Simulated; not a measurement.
**Li2S: a trial structure relaxed**

Where does Li2S go from the start given, random cell without symmetry?

Computed with an electronic-structure code (DFT PBE, scalar-relativistic, plane waves, PAW, unless a step's input says otherwise).

## (1) The system as given

The structure is triclinic, space group P1 (No. 1). The conventional cell has a = 4.224 Å, b = 4.245 Å, c = 6.309 Å, α = 103.94°, β = 100.68°, γ = 90.39°. Li (site symmetry 1) is surrounded by 1 S at 2.24 Å and 1 Li at 2.57 Å. Around Li (site symmetry 1) lie 2 Li at 1.87 to 2.40 Å and 4 S at 1.94 to 2.72 Å. Li (site symmetry 1) is surrounded by 2 Li at 1.87 to 1.90 Å and 1 S at 2.28 Å. Li (site symmetry 1) is surrounded by 3 Li at 1.90 to 2.64 Å and 2 S at 2.55 to 2.62 Å. Around S (site symmetry 1) lie 2 Li at 1.94 to 2.24 Å. S (site symmetry 1) is surrounded by 5 Li at 2.14 to 2.62 Å.

Coordinates:

```cif
data_structure
_symmetry_space_group_name_H-M 'P 1'
_symmetry_Int_Tables_number 1
_cell_length_a 4.2451
_cell_length_b 7.2557
_cell_length_c 4.2245
_cell_angle_alpha 114.653
_cell_angle_beta 89.608
_cell_angle_gamma 68.186
_cell_volume 107.75
loop_
_atom_site_label
_atom_site_type_symbol
_atom_site_fract_x
_atom_site_fract_y
_atom_site_fract_z
_atom_site_occupancy
Li1 Li 0.38064 0.99816 0.82942 1
Li2 Li 0.02082 0.60043 0.80005 1
Li3 Li 0.25069 0.30127 0.47272 1
Li4 Li 0.84153 0.30333 0.66199 1
S1 S 0.32582 0.74748 0.97899 1
S2 S 0.82605 0.53310 0.31750 1
```

## (2) Rough relaxation on the coarse mesh

input.yaml

```yaml
crystal:
  lattice:
    - [4.2451034165, 0.0, 0.0]
    - [2.6961594042, 6.7361540372, 0.0]
    - [0.0288912174, -1.9096236791, 3.7681190814]
  atoms:
    - { symbol: Li, position: [0.3806425661, 0.9981557487, 0.8294249828] }
    - { symbol: Li, position: [0.0208183614, 0.6004258427, 0.8000549331] }
    - { symbol: Li, position: [0.2506878956, 0.3012729935, 0.4727226408] }
    - { symbol: Li, position: [0.8415305312, 0.3033300368, 0.6619890356] }
    - { symbol: S, position: [0.3258238289, 0.7474821694, 0.9789944159] }
    - { symbol: S, position: [0.8260544318, 0.533099284, 0.3174982697] }
basis:
  ecutwfc: 420
kpoints:
  mp_grid: { grid: [4, 4, 4] }
hamiltonian:
  xc: pbe
scf:
  occupations: { method: gaussian, width: 0.1 }
  lower_state_search: "off"
output:
  forces: true
  stress: true
  eigenvalues: true
relax:
  adjacent_minimum: "off"
  f_tol: 0.04
  max_steps: 70
  cell: { stress_tol: 0.4 }
```

Command:

```bash
$ dft run input.yaml --threads 1 --pin off --max-ram 2560MiB --backend cpu --events-out ev --progress --plain --runs-dir out
```

The program printed:

```text
Warning: RAYON_NUM_THREADS=1 ignored (pool sized by the plan → 1); use --threads N
Engine: dft, x86_64-unknown-linux-gnu
Pseudopotentials: kind: paw
Pseudopotential: Li, paw, valence charge 3, recommended cutoff 420 eV (normal), Li.paw
Pseudopotential: S, paw, valence charge 6, recommended cutoff 420 eV (normal), S.paw
Functional definition: PBE
  parameter kappa = 0.804
  parameter beta = 0.06672455060314922
  exchange = pbe_x(kappa = kappa, mu = beta*pi^2/3)
  correlation = pbe_c(beta = beta)
Crystal: 6 atoms, lattice volume = 107.752 Å³
Basis set: ecut = 420 eV, 2093 PW (Γ), exchange–correlation on 60×100×60 points (8 copies of the dense FFT grid, shifted against one another)
Bands: 18, of which v1, the nominal top of the filled ones, is band 12 counted from 1 (11 counted from 0)
Symmetry: 1 space group operations
Space group: P1 (ITA 1), of the structure as read, at distance tolerance 4.8e-5 Å
k-points: 36 of 64 (time reversal used)
Non-local potential: Li, projectors of the file, l = 0: 3, l = 1: 2, l = 2: 1
Non-local potential: S, projectors of the file, l = 0: 2, l = 1: 2, l = 2: 2
PAW form: soft (Blöchl's): semilocal exchange-correlation on the pseudo side does not see the compensation charge
PAW one-centre angular grid: Li, 110 points (default); XC on 64 Gauss nodes
PAW one-centre angular grid: S, 110 points (default); XC on 64 Gauss nodes
Initial density: superposition of atomic densities (neutral atoms: chi_scale 0, normalization atom), corrected by the library's trained network
Initial wavefunctions: pseudopotential atomic-orbital guess
Functional: x = pbe(κ = 0.804, μ = 0.2195149727645171), c = pbe(β = 0.06672455060314922)
SCF iter   1: F=—  HF=-2623.360903 eV  |F-HF|=—  |Δ(HF+E_count)|=         —  Δρ=5.18e-3  dr2=8.07e-2  ethr=1.77e-3  ⟨swp⟩=6.6  Hψ=3517  notcnv=0
preconditioner: auto → Resta (q_TF=auto, 2.124 Å⁻¹)  ε∞=4.2  [insulator: Δε(μ)=0.308 eV  Ē_g=8.013 eV  σ=0.100 eV  W_gap=0.53  n_scr=18 (ndim 8)  ℏωp=14.3 eV  f_vac=0.000  D(μ)=0.57/eV (n_scr^D=0)  ε∞_Penn≈4.2]
SCF iter   2: F=—  HF=-2623.349927 eV  |F-HF|=—  |Δ(HF+E_count)|=   1.10e-2  Δρ=2.01e-3  dr2=1.03e-2  ethr=3.36e-4  ⟨swp⟩=1.0  Hψ=936  notcnv=0
SCF iter   3: F=—  HF=-2623.348828 eV  |F-HF|=—  |Δ(HF+E_count)|=   1.10e-3  Δρ=5.13e-4  dr2=4.73e-4  ethr=4.29e-5  ⟨swp⟩=1.1  Hψ=600  notcnv=0
SCF iter   4: F=—  HF=-2623.348945 eV  |F-HF|=—  |Δ(HF+E_count)|=   1.18e-4  Δρ=1.05e-4  dr2=2.94e-5  ethr=1.97e-6  ⟨swp⟩=2.3  Hψ=859  notcnv=0
SCF iter   5: F=—  HF=-2623.348956 eV  |F-HF|=—  |Δ(HF+E_count)|=   1.08e-5  Δρ=2.16e-5  dr2=1.02e-6  ethr=1.23e-7  ⟨swp⟩=2.0  Hψ=796  notcnv=0
SCF iter   6: F=-2623.348956 eV  HF=-2623.348956 eV  |F-HF|=2.71e-8  |Δ(HF+E_count)|=   5.09e-7  Δρ=5.53e-6  dr2=5.07e-8  ethr=4.17e-10  ⟨swp⟩=8.2  Hψ=3145  notcnv=0
SCF 1 converged in 6 iterations: F = -2623.348956 eV  dr2 = 5.07e-8
relax step   1: F+E_penalty+E_count = -2623.34895647 eV  Δ(F+E_penalty+E_count) = +0.000e0 eV  max|allowed force component| = 2.394e0 eV/Å  Δτ_max = 0.0000 Å  P = +6.163 GPa  Ω = 107.752 Å³  (6 SCF iters, dr2 threshold 1.00e-7 eV, accepted)
Crystal: 6 atoms, lattice volume = 109.121 Å³
Basis set: ecut = 420 eV, 2113 PW (Γ), exchange–correlation on 60×100×60 points (8 copies of the dense FFT grid, shifted against one another)
Initial density: handed on by an earlier stage of this run
Initial wavefunctions: those handed on with the density
iter 1 solved again at ethr=1.06e-3 eV; its pass at ethr=3.10e-3 eV (dr2=2.55e-1 eV) is discarded
SCF iter   1: F=—  HF=-2625.003795 eV  |F-HF|=—  |Δ(HF+E_count)|=         —  Δρ=1.01e-2  dr2=2.31e-1  ethr=1.06e-3  ⟨swp⟩=1.0  Hψ=4117  notcnv=0
preconditioner: auto → Resta (q_TF=auto, 2.120 Å⁻¹)  ε∞=3.9  [insulator: Δε(μ)=0.586 eV  Ē_g=8.351 eV  σ=0.100 eV  W_gap=1.00  n_scr=18 (ndim 8)  ℏωp=14.2 eV  f_vac=0.000  D(μ)=0.00/eV (n_scr^D=0)  ε∞_Penn≈3.9]
SCF iter   2: F=—  HF=-2624.958255 eV  |F-HF|=—  |Δ(HF+E_count)|=   4.55e-2  Δρ=4.76e-3  dr2=3.21e-2  ethr=9.62e-4  ⟨swp⟩=2.8  Hψ=1053  notcnv=0
SCF iter   3: F=—  HF=-2624.953114 eV  |F-HF|=—  |Δ(HF+E_count)|=   5.14e-3  Δρ=1.67e-3  dr2=5.47e-3  ethr=1.34e-4  ⟨swp⟩=2.1  Hψ=902  notcnv=0
SCF iter   4: F=—  HF=-2624.952670 eV  |F-HF|=—  |Δ(HF+E_count)|=   4.44e-4  Δρ=3.71e-4  dr2=2.29e-4  ethr=2.28e-5  ⟨swp⟩=2.0  Hψ=915  notcnv=0
SCF iter   5: F=—  HF=-2624.952733 eV  |F-HF|=—  |Δ(HF+E_count)|=   6.30e-5  Δρ=9.36e-5  dr2=2.05e-5  ethr=9.53e-7  ⟨swp⟩=2.2  Hψ=953  notcnv=0
SCF iter   6: F=—  HF=-2624.952742 eV  |F-HF|=—  |Δ(HF+E_count)|=   9.45e-6  Δρ=2.02e-5  dr2=8.75e-7  ethr=8.56e-8  ⟨swp⟩=2.0  Hψ=829  notcnv=0
SCF iter   7: F=-2624.952743 eV  HF=-2624.952743 eV  |F-HF|=2.04e-7  |Δ(HF+E_count)|=   4.41e-7  Δρ=1.22e-5  dr2=3.23e-7  ethr=2.50e-9  ⟨swp⟩=5.4  Hψ=2849  notcnv=0
SCF 2 converged in 7 iterations: F = -2624.952743 eV  dr2 = 3.23e-7
relax step   2: F+E_penalty+E_count = -2624.95274256 eV  Δ(F+E_penalty+E_count) = -1.604e0 eV  max|allowed force component| = 1.750e0 eV/Å  Δτ_max = 0.1949 Å  P = +3.750 GPa  Ω = 109.121 Å³  energy of the carried Pulay correction = -1.816e-5 eV  (7 SCF iters, dr2 threshold 6.00e-7 eV, accepted)
Crystal: 6 atoms, lattice volume = 109.357 Å³
Basis set: ecut = 420 eV, 2123 PW (Γ), exchange–correlation on 60×100×60 points (8 copies of the dense FFT grid, shifted against one another)
iter 1 solved again at ethr=6.11e-4 eV; its pass at ethr=3.10e-3 eV (dr2=1.47e-1 eV) is discarded
SCF iter   1: F=—  HF=-2626.425670 eV  |F-HF|=—  |Δ(HF+E_count)|=         —  Δρ=9.40e-3  dr2=1.40e-1  ethr=6.11e-4  ⟨swp⟩=1.0  Hψ=4223  notcnv=0
preconditioner: auto → none  [insulator: Δε(μ)=0.895 eV  Ē_g=8.493 eV  σ=0.100 eV  W_gap=1.00  n_scr=16 (ndim 8)  ℏωp=14.2 eV  f_vac=0.000  D(μ)=0.00/eV (n_scr^D=0)  ε∞_Penn≈3.8]
SCF iter   2: F=—  HF=-2626.391244 eV  |F-HF|=—  |Δ(HF+E_count)|=   3.44e-2  Δρ=3.93e-3  dr2=1.23e-2  ethr=5.83e-4  ⟨swp⟩=2.0  Hψ=1079  notcnv=0
SCF iter   3: F=—  HF=-2626.391306 eV  |F-HF|=—  |Δ(HF+E_count)|=   6.23e-5  Δρ=1.42e-3  dr2=1.62e-3  ethr=5.12e-5  ⟨swp⟩=2.4  Hψ=837  notcnv=0
SCF iter   4: F=—  HF=-2626.391593 eV  |F-HF|=—  |Δ(HF+E_count)|=   2.87e-4  Δρ=3.72e-4  dr2=1.81e-4  ethr=6.74e-6  ⟨swp⟩=2.0  Hψ=832  notcnv=0
SCF iter   5: F=—  HF=-2626.391582 eV  |F-HF|=—  |Δ(HF+E_count)|=   1.12e-5  Δρ=1.10e-4  dr2=1.35e-5  ethr=7.55e-7  ⟨swp⟩=2.0  Hψ=864  notcnv=0
SCF iter   6: F=-2626.391586 eV  HF=-2626.391586 eV  |F-HF|=2.64e-7  |Δ(HF+E_count)|=   4.21e-6  Δρ=2.16e-5  dr2=4.86e-7  ethr=2.50e-9  ⟨swp⟩=4.1  Hψ=3190  notcnv=0
SCF 3 converged in 6 iterations: F = -2626.391586 eV  dr2 = 4.86e-7
relax step   3: F+E_penalty+E_count = -2626.39158612 eV  Δ(F+E_penalty+E_count) = -1.439e0 eV  max|allowed force component| = 1.386e0 eV/Å  Δτ_max = 0.1987 Å  P = +1.682 GPa  Ω = 109.357 Å³  energy of the carried Pulay correction = -2.127e-5 eV  (6 SCF iters, dr2 threshold 6.00e-7 eV, accepted)
[... from here on, the SCF cycles and remarks between the steps are left out ...]
relax step   4: F+E_penalty+E_count = -2627.63932071 eV  Δ(F+E_penalty+E_count) = -1.248e0 eV  max|allowed force component| = 1.120e0 eV/Å  Δτ_max = 0.1990 Å  P = +0.214 GPa  Ω = 108.399 Å³  energy of the carried Pulay correction = -8.619e-6 eV  (6 SCF iters, dr2 threshold 6.00e-7 eV, accepted)
relax step   5: F+E_penalty+E_count = -2628.42623070 eV  Δ(F+E_penalty+E_count) = -7.869e-1 eV  max|allowed force component| = 5.520e-1 eV/Å  Δτ_max = 0.1950 Å  P = +0.176 GPa  Ω = 106.269 Å³  energy of the carried Pulay correction = +1.994e-5 eV  (6 SCF iters, dr2 threshold 6.00e-7 eV, accepted)
relax step   6: F+E_penalty+E_count = -2628.89913836 eV  Δ(F+E_penalty+E_count) = -4.729e-1 eV  max|allowed force component| = 5.123e-1 eV/Å  Δτ_max = 0.1918 Å  P = -0.000 GPa  Ω = 104.130 Å³  energy of the carried Pulay correction = +4.918e-5 eV  (7 SCF iters, dr2 threshold 6.00e-7 eV, accepted)
relax step   7: F+E_penalty+E_count = -2629.30445614 eV  Δ(F+E_penalty+E_count) = -4.053e-1 eV  max|allowed force component| = 4.876e-1 eV/Å  Δτ_max = 0.1930 Å  P = -0.087 GPa  Ω = 101.578 Å³  energy of the carried Pulay correction = +8.486e-5 eV  (6 SCF iters, dr2 threshold 6.00e-7 eV, accepted)
relax step   8: F+E_penalty+E_count = -2629.61797072 eV  Δ(F+E_penalty+E_count) = -3.135e-1 eV  max|allowed force component| = 4.470e-1 eV/Å  Δτ_max = 0.2000 Å  P = +0.041 GPa  Ω = 99.126 Å³  energy of the carried Pulay correction = +1.200e-4 eV  (6 SCF iters, dr2 threshold 6.00e-7 eV, accepted)
relax step   9: F+E_penalty+E_count = -2629.86588315 eV  Δ(F+E_penalty+E_count) = -2.479e-1 eV  max|allowed force component| = 3.560e-1 eV/Å  Δτ_max = 0.2000 Å  P = +0.213 GPa  Ω = 97.739 Å³  energy of the carried Pulay correction = +1.402e-4 eV  (6 SCF iters, dr2 threshold 6.00e-7 eV, accepted)
relax step  10: F+E_penalty+E_count = -2630.03704558 eV  Δ(F+E_penalty+E_count) = -1.712e-1 eV  max|allowed force component| = 1.571e-1 eV/Å  Δτ_max = 0.2000 Å  P = +0.350 GPa  Ω = 97.241 Å³  energy of the carried Pulay correction = +1.475e-4 eV  (6 SCF iters, dr2 threshold 6.00e-7 eV, accepted)
relax step  11: F+E_penalty+E_count = -2630.10145103 eV  Δ(F+E_penalty+E_count) = -6.441e-2 eV  max|allowed force component| = 1.067e-1 eV/Å  Δτ_max = 0.2000 Å  P = +0.188 GPa  Ω = 97.201 Å³  energy of the carried Pulay correction = +1.481e-4 eV  (6 SCF iters, dr2 threshold 6.00e-7 eV, accepted)
relax step  12: F+E_penalty+E_count = -2630.15656783 eV  Δ(F+E_penalty+E_count) = -5.512e-2 eV  max|allowed force component| = 1.716e-1 eV/Å  Δτ_max = 0.1952 Å  P = -0.048 GPa  Ω = 97.173 Å³  energy of the carried Pulay correction = +1.485e-4 eV  (6 SCF iters, dr2 threshold 6.00e-7 eV, accepted)
relax step  13: F+E_penalty+E_count = -2630.21947255 eV  Δ(F+E_penalty+E_count) = -6.290e-2 eV  max|allowed force component| = 2.317e-1 eV/Å  Δτ_max = 0.1950 Å  P = -0.014 GPa  Ω = 97.094 Å³  energy of the carried Pulay correction = +1.497e-4 eV  (6 SCF iters, dr2 threshold 6.00e-7 eV, accepted)
relax step  14: F+E_penalty+E_count = -2630.29914499 eV  Δ(F+E_penalty+E_count) = -7.967e-2 eV  max|allowed force component| = 2.587e-1 eV/Å  Δτ_max = 0.1913 Å  P = +0.201 GPa  Ω = 97.474 Å³  energy of the carried Pulay correction = +1.441e-4 eV  (6 SCF iters, dr2 threshold 6.00e-7 eV, accepted)
relax step  15: F+E_penalty+E_count = -2630.43737036 eV  Δ(F+E_penalty+E_count) = -1.382e-1 eV  max|allowed force component| = 2.795e-1 eV/Å  Δτ_max = 0.1959 Å  P = +0.116 GPa  Ω = 98.322 Å³  energy of the carried Pulay correction = +1.317e-4 eV  (6 SCF iters, dr2 threshold 6.00e-7 eV, accepted)
relax step  16: F+E_penalty+E_count = -2630.55507803 eV  Δ(F+E_penalty+E_count) = -1.177e-1 eV  max|allowed force component| = 3.299e-1 eV/Å  Δτ_max = 0.1957 Å  P = -0.106 GPa  Ω = 98.823 Å³  energy of the carried Pulay correction = +1.244e-4 eV  (6 SCF iters, dr2 threshold 6.00e-7 eV, accepted)
relax step  17: F+E_penalty+E_count = -2630.70491065 eV  Δ(F+E_penalty+E_count) = -1.498e-1 eV  max|allowed force component| = 3.641e-1 eV/Å  Δτ_max = 0.2000 Å  P = -0.502 GPa  Ω = 98.261 Å³  energy of the carried Pulay correction = +1.325e-4 eV  (6 SCF iters, dr2 threshold 6.00e-7 eV, accepted)
relax step  18: F+E_penalty+E_count = -2630.85574711 eV  Δ(F+E_penalty+E_count) = -1.508e-1 eV  max|allowed force component| = 2.646e-1 eV/Å  Δτ_max = 0.1948 Å  P = -0.826 GPa  Ω = 96.896 Å³  energy of the carried Pulay correction = +1.526e-4 eV  (6 SCF iters, dr2 threshold 6.00e-7 eV, accepted)
relax step  19: F+E_penalty+E_count = -2630.99583336 eV  Δ(F+E_penalty+E_count) = -1.401e-1 eV  max|allowed force component| = 8.938e-2 eV/Å  Δτ_max = 0.2000 Å  P = -0.412 GPa  Ω = 93.975 Å³  energy of the carried Pulay correction = +1.965e-4 eV  (6 SCF iters, dr2 threshold 6.00e-7 eV, accepted)
relax step  20: F+E_penalty+E_count = -2631.00711335 eV  Δ(F+E_penalty+E_count) = -1.128e-2 eV  max|allowed force component| = 7.913e-3 eV/Å  Δτ_max = 0.0563 Å  P = -0.021 GPa  Ω = 92.941 Å³  energy of the carried Pulay correction = +2.124e-4 eV  (6 SCF iters, dr2 threshold 6.00e-7 eV, accepted)
Basis set: ecut = 420 eV, 1853 PW (Γ), exchange–correlation on 54×108×54 points (8 copies of the dense FFT grid, shifted against one another)
Initial wavefunctions: pseudopotential atomic-orbital guess (no wavefunctions were taken with the density)
iter 1 solved again at ethr=9.49e-7 eV; its pass at ethr=3.10e-3 eV (dr2=2.28e-4 eV) is discarded
SCF iter   1: F=—  HF=-2631.005834 eV  |F-HF|=—  |Δ(HF+E_count)|=         —  Δρ=2.78e-4  dr2=1.99e-6  ethr=9.49e-7  ⟨swp⟩=3.2  Hψ=4843  notcnv=0
preconditioner: auto → none  [insulator: Δε(μ)=3.386 eV  Ē_g=10.353 eV  σ=0.100 eV  W_gap=1.00  n_scr=14 (ndim 8)  ℏωp=15.4 eV  f_vac=0.002  D(μ)=0.00/eV (n_scr^D=0)  ε∞_Penn≈3.2]
SCF iter   2: F=—  HF=-2631.006839 eV  |F-HF|=—  |Δ(HF+E_count)|=   1.00e-3  Δρ=1.39e-4  dr2=4.98e-7  ethr=8.30e-9  ⟨swp⟩=2.0  Hψ=1080  notcnv=0
SCF iter   3: F=—  HF=-2631.007122 eV  |F-HF|=—  |Δ(HF+E_count)|=   2.83e-4  Δρ=1.12e-5  dr2=7.35e-8  ethr=2.08e-9  ⟨swp⟩=2.0  Hψ=1080  notcnv=0
SCF iter   4: F=-2631.007123 eV  HF=-2631.007123 eV  |F-HF|=5.30e-8  |Δ(HF+E_count)|=   1.10e-6  Δρ=2.29e-6  dr2=1.45e-9  ethr=1.60e-11  ⟨swp⟩=3.0  Hψ=2432  notcnv=0
SCF 21 converged in 4 iterations: F = -2631.007123 eV  dr2 = 1.45e-9
relax step  21: F+E_penalty+E_count = -2631.00712319 eV  Δ(F+E_penalty+E_count) = -9.831e-6 eV  max|allowed force component| = 7.830e-3 eV/Å  Δτ_max = 0.0000 Å  P = -0.012 GPa  Ω = 92.941 Å³  stress off target by 3.62e-2 GPa  SCF on the basis re-selected at this cell (its energy is not comparable with the rows above)  (4 SCF iters)
basis re-selected at this cell: Δ(F+E_penalty+E_count) = -9.831e-6 eV, ΔP = +0.009 GPa vs the last step (what re-selecting the basis moved, of the pressure what is left beyond the Pulay correction that the steps carried, after the strain that the cell walked since its last selection, with what the two solves' SCF thresholds leave and, on support functions, any second-order correction that the steps lacked; it is no measure of the basis error at this ecutwfc). The dense FFT grid was sized anew with the basis: this SCF ran on 27×54×27 points, the steps before it on 30×50×30, so part of this shift can come from that change (see relax.cell in the input reference). This SCF's stress stands 3.62e-2 GPa from its target on what of the cell is left free (relax.cell.stress_tol is 4.00e-1 GPa) and its largest allowed force component is 7.83e-3 eV/Å (relax.f_tol is 4.00e-2 eV/Å): within both
SCF converged after 4 iterations
Free energy (F): -2631.007123 eV
Harris-Foulkes:  -2631.007123 eV  (|F-HF|=5.30e-8)
Internal energy: -2631.007123 eV  (E = F + TS)
E sigma→0 (E₀):  -2631.007123 eV
Fermi energy:    4.004701 eV
--- Per-component energies (eV) ---
  E_band       = -356.428928
  E_kinetic    = 305.222527
  E_local      = -739.616573  (includes V_loc(G=0)·N_el)
  E_nonlocal   = -76.181149
  E_hartree    = 224.768235
  E_xc         = -240.355769
  E_vxc        = -234.389156  (∫ρ·V_xc dr)
  E_paw        = -1284.985632  (= ΣΔE_a)
  E_vpaw       = -61.001239  (= ΣTr[D̂ρ^β])
  E_aug_tail   = 0.000117  (compensation charges beyond the density's cutoff)
  E_ewald      = -819.858880
  E_smearing   = -0.000000  (= −TS)
  E_closure    = -0.000000  (closes the sum)
  Σ components = -2631.007123   (vs F -2631.007123, Δ=0.00e0)
--- Forces (eV/Å), atoms counted from 1 ---
  atom   1  Li    -0.00719859    -0.00237414    -0.00336115
  atom   2  Li     0.00468066    -0.00095782     0.00026101
  atom   3  Li    -0.00191951    -0.00015299    -0.00418220
  atom   4  Li     0.00178628     0.00262528     0.00783141
  atom   5  S      0.00232215     0.00098696     0.00157344
  atom   6  S      0.00033920    -0.00013029    -0.00211177
  max |Σ_I F_I| component: 1.07e-5 eV/Å
--- Stress (GPa, compression-positive) ---
       -0.002396       0.020529      -0.000682
        0.020529      -0.004530       0.012066
       -0.000685       0.012065      -0.028146
  P = ⅓ Tr σ = -0.0117 GPa (-0.117 kbar)
--- Band table (eV; the first three rows and the last of 36) ---
  k-point 0: bands = ["-41.8624", "-41.8472", "-41.8337", "-41.8205", "-8.7028", "-8.1470", "0.1546", "0.8938", "0.8952", "2.3062", "2.3075", "2.3122", "5.6971", "6.5495", "8.5199", "8.5236", "8.5281", "9.3475"]
  k-point 1: bands = ["-41.8559", "-41.8453", "-41.8358", "-41.8263", "-8.5026", "-8.2120", "-0.0617", "0.6311", "1.0123", "1.2975", "2.0296", "2.0366", "7.2402", "7.6536", "9.0777", "9.0827", "9.6971", "10.1343"]
  k-point 2: bands = ["-41.8411", "-41.8411", "-41.8403", "-41.8402", "-8.2753", "-8.2726", "-0.5523", "-0.5507", "1.7983", "1.8018", "1.8111", "1.8112", "8.3777", "8.3782", "8.8634", "8.8652", "8.8741", "8.8762"]
  k-point 35: bands = ["-41.8408", "-41.8408", "-41.8400", "-41.8400", "-8.1400", "-8.1371", "0.4896", "0.4922", "0.4926", "0.4952", "0.5657", "0.5669", "7.7808", "7.7844", "9.5919", "9.5935", "11.1491", "11.1504"]
--- Relaxed structure (20 steps of the walk, 20 accepted, 1 SCFs on fresh bases) ---
  F+E_penalty+E_count = -2631.00712319 eV   max|allowed force component| = 7.830e-3 eV/Å   (the final SCF, on the basis selected at the relaxed cell)
  cell:  # Å, volume = 92.9406 Å³
    - [4.0051117095375135, 0.4457808068753775, 0.23919154564786393]
    - [3.2511028421210555, 7.381231242331231, -0.12885578210404205]
    - [0.03904291123629075, -2.166259174786405, 3.4081391337228135]
  atoms:
    - { symbol: Li, position: [0.02518112748321638, 1.0805755459359514, 0.7603880445566615] }
    - { symbol: Li, position: [0.023292943525050652, 0.5808420149338654, 0.7600616605929487] }
    - { symbol: Li, position: [0.5245695867432631, 0.08081791971109578, 0.2608225727764182] }
    - { symbol: Li, position: [0.5241196972364977, 0.5802774619794951, 1.259143005164902] }
    - { symbol: S, position: [0.2741189439091846, 0.8305953453599227, 1.0099959077299723] }
    - { symbol: S, position: [1.2742753161027893, 0.33065778717966976, 0.010273087079098672] }
```

Run time: 2.6 min. Hardware: 1 thread of Intel Xeon at 2.70GHz, shared host; peak memory 0.39 GiB.

The steps of the relaxation:

```csv
step,energy from step 1 (eV/cell),largest force component (eV/Å),pressure (GPa),volume (Å³)
1,0.0000,2.3942,6.16,107.75
2,-1.6038,1.7499,3.75,109.12
3,-3.0426,1.3863,1.68,109.36
4,-4.2904,1.1200,0.21,108.40
5,-5.0773,0.5520,0.18,106.27
6,-5.5502,0.5123,0.00,104.13
7,-5.9555,0.4876,-0.09,101.58
8,-6.2690,0.4470,0.04,99.13
9,-6.5169,0.3560,0.21,97.74
10,-6.6881,0.1571,0.35,97.24
11,-6.7525,0.1067,0.19,97.20
12,-6.8076,0.1716,-0.05,97.17
13,-6.8705,0.2317,-0.01,97.09
14,-6.9502,0.2587,0.20,97.47
15,-7.0884,0.2795,0.12,98.32
16,-7.2061,0.3299,-0.11,98.82
17,-7.3560,0.3641,-0.50,98.26
18,-7.5068,0.2646,-0.83,96.90
19,-7.6469,0.0894,-0.41,93.97
20,-7.6582,0.0079,-0.02,92.94
21,-7.6582,0.0078,-0.01,92.94
```

Step 1 is the start. Step 21 repeats the geometry before it on a plane-wave basis chosen anew for that cell, so its energy need not be comparable with the rows above.

|  | before | after | change |
| --- | --- | --- | --- |
| a (Å) | 4.245 | 4.037 | -4.9 % |
| b (Å) | 7.256 | 8.067 | +11.2 % |
| c (Å) | 4.224 | 4.039 | -4.4 % |
| α (°) | 114.65 | 120.03 | +4.7 % |
| β (°) | 89.61 | 89.98 | +0.4 % |
| γ (°) | 68.19 | 60.00 | -12.0 % |
| volume (Å³/atom) | 17.96 | 15.49 | -13.7 % |
| shortest distance (Å) | 1.865 | 2.467 | +32.3 % |
| space group (0.01 Å) | P1 | I4/mmm | changed |

(Part 1 of 2 ends here.)
